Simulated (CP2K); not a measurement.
# CH6BNOSi (SMILES BO/C=N\[SiH3]) at PM6, part 2 of 2

CP2K 2026.2. Earlier steps stand in the parts before.

**3. The doublet cation at the same level**

molecule.pdb reads:

```
HETATM    1 B    MOL A   1      -2.028   0.679   0.943  1.00  0.00           B
HETATM    2 O    MOL A   1      -0.820   0.357   0.469  1.00  0.00           O
HETATM    3 C    MOL A   1      -0.594  -0.535  -0.525  1.00  0.00           C
HETATM    4 N    MOL A   1       0.532  -0.831  -0.958  1.00  0.00           N
HETATM    5 Si   MOL A   1       2.058  -0.191  -0.413  1.00  0.00          SI
HETATM    6 H    MOL A   1      -3.009   0.189   0.511  1.00  0.00           H
HETATM    7 H    MOL A   1      -2.041   1.470   1.804  1.00  0.00           H
HETATM    8 H    MOL A   1      -1.492  -1.000  -0.943  1.00  0.00           H
HETATM    9 H    MOL A   1       2.270  -0.482   1.005  1.00  0.00           H
HETATM   10 H    MOL A   1       3.004  -0.910  -1.262  1.00  0.00           H
HETATM   11 H    MOL A   1       2.120   1.254  -0.632  1.00  0.00           H
END
```

qs.inp reads:

```
&GLOBAL
  PROJECT qs
  RUN_TYPE ENERGY_FORCE
  PRINT_LEVEL MEDIUM
&END
&FORCE_EVAL
  METHOD Quickstep
  &DFT
    CHARGE 1
    MULTIPLICITY 2
    SPIN_POLARIZED T
    &QS
      METHOD PM6
      EPS_DEFAULT 1.0E-10
      &SE
        &COULOMB
          CUTOFF [angstrom] 50
          RC_RANGE [angstrom] 0
        &END
        &EXCHANGE
          CUTOFF [angstrom] 50
          RC_RANGE [angstrom] 0
        &END
      &END
    &END
    &POISSON
      PERIODIC NONE
      POISSON_SOLVER ANALYTIC
    &END
    &SCF
      SCF_GUESS ATOMIC
      EPS_SCF 1.0E-07
      MAX_SCF 50
      &OT ON
        MINIMIZER DIIS
        PRECONDITIONER FULL_ALL
      &END
      &OUTER_SCF
        EPS_SCF 1.0E-07
        MAX_SCF 10
      &END
    &END
    &PRINT
      &MOMENTS
        PERIODIC F
        REFERENCE COM
        MAX_MOMENT 1
      &END
      &MO_CUBES
        NLUMO 1
        NHOMO -1
        WRITE_CUBE F
      &END
      &HIRSHFELD OFF
      &END
    &END
  &END
  &SUBSYS
    &CELL
      ABC [angstrom] 16 12.5 13.1
      PERIODIC NONE
    &END
    &TOPOLOGY
      COORD_FILE_NAME molecule.pdb
      COORD_FILE_FORMAT PDB
      CONN_FILE_FORMAT OFF
      &CENTER_COORDINATES
      &END
    &END
  &END
  &PRINT
    &FORCES ON
    &END
  &END
&END
```

Run with:

```sh
$ OMP_NUM_THREADS=1 cp2k.psmp -i qs.inp > qs.out 2>&1
```

Standard output:

```text
CP2K| version string:                                       CP2K version 2026.2
 CP2K| Input file name                                                    qs.inp

 GLOBAL| Basis set file name                                           BASIS_SET
 GLOBAL| Potential file name                                           POTENTIAL
 GLOBAL| Coordinate file name                                       molecule.pdb
 GLOBAL| Method name                                                        CP2K
 GLOBAL| Project name                                                         qs
 GLOBAL| Run type                                                   ENERGY_FORCE
 GLOBAL| FFT library                                                       FFTW3
 GLOBAL| Diagonalization library                                       ScaLAPACK
 GLOBAL| Global print level                                               MEDIUM
 GLOBAL| Total number of message passing processes                             1
 GLOBAL| Number of threads for this process                                    1
 GLOBAL| CPU model name                                 Intel(R) Xeon(R) 6975P-C

 CELL| Volume [angstrom^3]:                                          2620.000000
 CELL| Vector a [angstrom]:      16.000     0.000     0.000   |a| =    16.000000
 CELL| Vector b [angstrom]:       0.000    12.500     0.000   |b| =    12.500000
 CELL| Vector c [angstrom]:       0.000     0.000    13.100   |c| =    13.100000
 CELL| Angle (b,c), alpha [degree]:                                    90.000000
 CELL| Angle (a,c), beta  [degree]:                                    90.000000
 CELL| Angle (a,b), gamma [degree]:                                    90.000000
 CELL| Numerically orthorhombic:                                             YES
 CELL| Periodicity                                                          NONE

                                   2008 - 2015

 SEMIEMPIRICAL|                             Coulomb Integral cutoff/taper values
 SEMIEMPIRICAL| Cutoff [a.u.]                                             94.486
 SEMIEMPIRICAL| Taper  [a.u.]                                             94.486
 SEMIEMPIRICAL| Range  [a.u.]                                              0.000

 SEMIEMPIRICAL|                            Exchange Integral cutoff/taper values
 SEMIEMPIRICAL| Cutoff [a.u.]                                             94.486
 SEMIEMPIRICAL| Taper  [a.u.]                                             94.486
 SEMIEMPIRICAL| Range  [a.u.]                                              0.000

 ATOMIC KIND INFORMATION

  1. Atomic kind: B                                     Number of atoms:       1

     Orbital Basis Set                                              Boron_STO-6G

       Number of orbital shell sets:                                           2
       Number of orbital shells:                                               2
       Number of primitive Cartesian functions:                               12
       Number of Cartesian basis functions:                                    4
       Number of spherical basis functions:                                    4
       Norm type:                                                              2

     AE Potential information for                                          Boron
       Gaussian exponent of the core charge distribution:               2.974420
       Electronic configuration (s p d ...):                       2   1   0   0

  2. Atomic kind: O                                     Number of atoms:       1

     Orbital Basis Set                                             Oxygen_STO-6G

       Number of orbital shell sets:                                           2
       Number of orbital shells:                                               2
       Number of primitive Cartesian functions:                               12
       Number of Cartesian basis functions:                                    4
       Number of spherical basis functions:                                    4
       Norm type:                                                              2

     AE Potential information for                                         Oxygen
       Gaussian exponent of the core charge distribution:               3.753049
       Electronic configuration (s p d ...):                       2   4   0   0

  3. Atomic kind: C                                     Number of atoms:       1

     Orbital Basis Set                                             Carbon_STO-6G

       Number of orbital shell sets:                                           2
       Number of orbital shells:                                               2
       Number of primitive Cartesian functions:                               12
       Number of Cartesian basis functions:                                    4
       Number of spherical basis functions:                                    4
       Norm type:                                                              2

     AE Potential information for                                         Carbon
       Gaussian exponent of the core charge distribution:               3.373250
       Electronic configuration (s p d ...):                       2   2   0   0

  4. Atomic kind: N                                     Number of atoms:       1

     Orbital Basis Set                                           Nitrogen_STO-6G

[... 128 lines left out ...]
  Step     Update method      Time    Convergence         Total energy    Change
[... 14 lines left out ...]
  Total energy [eV]:                                         -792.20806617453525
[... 2 lines left out ...]
  Heat of formation [kcal/mol]:                               220.30007197051538
[... 1 line left out ...]
  outer SCF iter =    1 RMS gradient =   0.19E-02 energy =        -29.1131120104
[... 9 lines left out ...]
  eps_taylor     :   0.10000E-15                  max_taylor     :             4
  ----------------------------------- OT ---------------------------------------

  Step     Update method      Time    Convergence         Total energy    Change
  ------------------------------------------------------------------------------
     1 OT DIIS     0.15E+00    0.0     0.00392363       -29.1131573364 -4.53E-05
     2 OT DIIS     0.15E+00    0.0     0.00316080       -29.1148997391 -1.74E-03
     3 OT DIIS     0.15E+00    0.0     0.00126035       -29.1181923155 -3.29E-03
[... 46 lines of this table left out ...]
    50 OT DIIS     0.15E+00    0.0     0.00000658       -29.1704914032 -5.52E-08

  Leaving inner SCF loop after reaching    50 steps.

  Core-core repulsion energy [eV]:                           1836.87855631509888
  Core Hamiltonian energy [eV]:                             -1239.53224383136353
  Two-electron integral energy [eV]:                        -2782.23150268290829
  Electronic energy [eV]:                                   -2630.64799517281790

  Total energy [eV]:                                         -793.76943885771891

  Atomic reference energy [eV]:                               801.76118070251914
  Heat of formation [kcal/mol]:                               184.29395967378019

  outer SCF iter =    2 RMS gradient =   0.66E-05 energy =        -29.1704914032

  ----------------------------------- OT ---------------------------------------
  Minimizer      : DIIS                : direct inversion
                                         in the iterative subspace
                                         using   7 DIIS vectors
                                         safer DIIS on
  Preconditioner : FULL_ALL            : diagonalization, state selective
  Precond_solver : DEFAULT
  stepsize       :    0.15000000                  energy_gap     :    0.08000000
  eps_taylor     :   0.10000E-15                  max_taylor     :             4
  ----------------------------------- OT ---------------------------------------

  Step     Update method      Time    Convergence         Total energy    Change
  ------------------------------------------------------------------------------
     1 OT DIIS     0.15E+00    0.0     0.00000538       -29.1704914186 -1.53E-08
     2 OT DIIS     0.15E+00    0.0     0.00000482       -29.1704914220 -3.44E-09
     3 OT DIIS     0.15E+00    0.0     0.00000271       -29.1704914349 -1.29E-08
[... 4 lines of this table left out ...]
     8 OT DIIS     0.15E+00    0.0     0.00000007       -29.1704914414 -1.31E-11

  *** SCF run converged in     8 steps ***

  Core-core repulsion energy [eV]:                           1836.87855631509888
  Core Hamiltonian energy [eV]:                             -1239.53202723563732
  Two-electron integral energy [eV]:                        -2782.23193795010957
  Electronic energy [eV]:                                   -2630.64799621069187

  Total energy [eV]:                                         -793.76943989559322

  Atomic reference energy [eV]:                               801.76118070251914
  Heat of formation [kcal/mol]:                               184.29393573982804

  outer SCF iter =    3 RMS gradient =   0.75E-07 energy =        -29.1704914414
  outer SCF loop converged in   3 iterations or  108 steps

 POPULATION ANALYSIS

 # Atom  Element  Kind  Atomic population (alpha,beta)   Net charge  Spin moment
      1     B        1           1.384247     1.408328     0.207425    -0.024081
      2     O        2           3.208878     3.097504    -0.306382     0.111374
      3     C        3           1.746969     1.994468     0.258563    -0.247500
[... 7 lines of this table left out ...]
     11     H        6           0.524506     0.478584    -0.003090     0.045922
 # Total charge and spin        14.000000    13.000000     1.000000

 SE_DIPOLE| Dipole type                                             non-periodic
 SE_DIPOLE| Moment [a.u.]           0.63168645       0.28809357       0.24717213
 SE_DIPOLE| Moment [Debye]          1.60558664       0.73226075       0.62824882
 SE_DIPOLE| Derivative [a.u.]       0.00000000       0.00000000       0.00000000

 *** WARNING in qs_scf_post_se.F:140 :: Printing of MO cube files not ***
 *** implemented for Semi-Empirical method.                           ***

 ENERGY| Total FORCE_EVAL ( QS ) energy [hartree]            -29.170491441377095

 FORCES| Atomic forces [hartree/bohr]
 FORCES|   Atom     x               y               z               |f|
 FORCES|      1 -5.93037712E-02  1.69144227E-03  7.88709402E-03   5.98498497E-02
 FORCES|      2  5.55789494E-02  7.92655630E-03  2.90840981E-03   5.62166236E-02
 FORCES|      3 -7.47650589E-02 -1.15121412E-02 -5.06672326E-03   7.58156653E-02
[... 8 lines of this table left out ...]
 FORCES| Sum     1.94289029E-16  4.16333634E-17 -5.37764278E-16
 FORCES| Total atomic force                                       5.73299208E-16

 MEMORY| Estimated peak process memory [MiB]                                 189

 -------------------------------------------------------------------------------
 ----                             MULTIGRID INFO                            ----
 -------------------------------------------------------------------------------
 total grid count     :          5256              cutoff [a.u.]            1.00

 -------------------------------------------------------------------------------
 -                                                                             -
 -                                T I M I N G                                  -
 -                                                                             -
 -------------------------------------------------------------------------------
 SUBROUTINE                       CALLS  ASD         SELF TIME        TOTAL TIME
                                MAXIMUM       AVERAGE  MAXIMUM  AVERAGE  MAXIMUM
 CP2K                                 1  1.0    0.005    0.005    1.324    1.324
 qs_forces                            1  2.0    0.000    0.000    1.309    1.309
 qs_energies                          1  3.0    0.000    0.000    1.306    1.306
 scf_env_do_scf                       1  4.0    0.000    0.000    1.297    1.297
 scf_env_do_scf_inner_loop          108  5.0    0.005    0.005    1.262    1.262
 qs_scf_new_mos                     108  6.0    0.001    0.001    1.150    1.150
 qs_scf_loop_do_ot                  108  7.0    0.000    0.000    1.150    1.150
 ot_scf_mini                        108  8.0    0.001    0.001    1.101    1.101
 dbcsr_multiply_generic            4903 11.3    0.060    0.060    0.993    0.993
 ot_mini                            108  9.0    0.001    0.001    0.748    0.748
 qs_ot_get_derivative               216 10.0    0.001    0.001    0.591    0.591
 make_m2s                          9806 12.3    0.031    0.031    0.499    0.499
 qs_ot_get_derivative_diag          160 11.0    0.001    0.001    0.329    0.329
 make_images                       9806 13.3    0.070    0.070    0.310    0.310
 qs_ot_get_p                        222  8.9    0.001    0.001    0.267    0.267
 -------------------------------------------------------------------------------

 -------------------------------------------------------------------------------
```

Wall time 2.4 s (1 thread of Intel Xeon 6975P-C (Granite Rapids), shared host); peak memory 0.18 GiB.

**4. What came out**

This closing draws on all 2 parts.

At PM6:

| quantity | value |
| --- | --- |
| singlet CH6BNOSi: total energy | -29.52392 Eh |
| singlet CH6BNOSi: dipole moment | 1.66 D |
| singlet CH6BNOSi: HOMO energy | -10.21 eV |
| singlet CH6BNOSi: LUMO energy | -0.50 eV |
| singlet CH6BNOSi: HOMO–LUMO gap | 9.71 eV |
| singlet CH6BNOSi: heat of formation at this unrelaxed shape | -37.5 kcal/mol |
| singlet CH6BNOSi: largest force on an atom | 3.148 eV/Å |
| doublet cation: total energy | -29.17049 Eh |
| doublet cation: heat of formation at this unrelaxed shape | 184.3 kcal/mol |
| doublet cation: largest force on an atom | 4.452 eV/Å |
| vertical ionisation energy (to the doublet cation) | 9.617 eV |

The vertical ionisation energy comes to 9.62 eV (222 kcal/mol). The largest force (singlet CH6BNOSi) is 3.15 eV/Å: the shape isn't a stationary point for this species at this level.
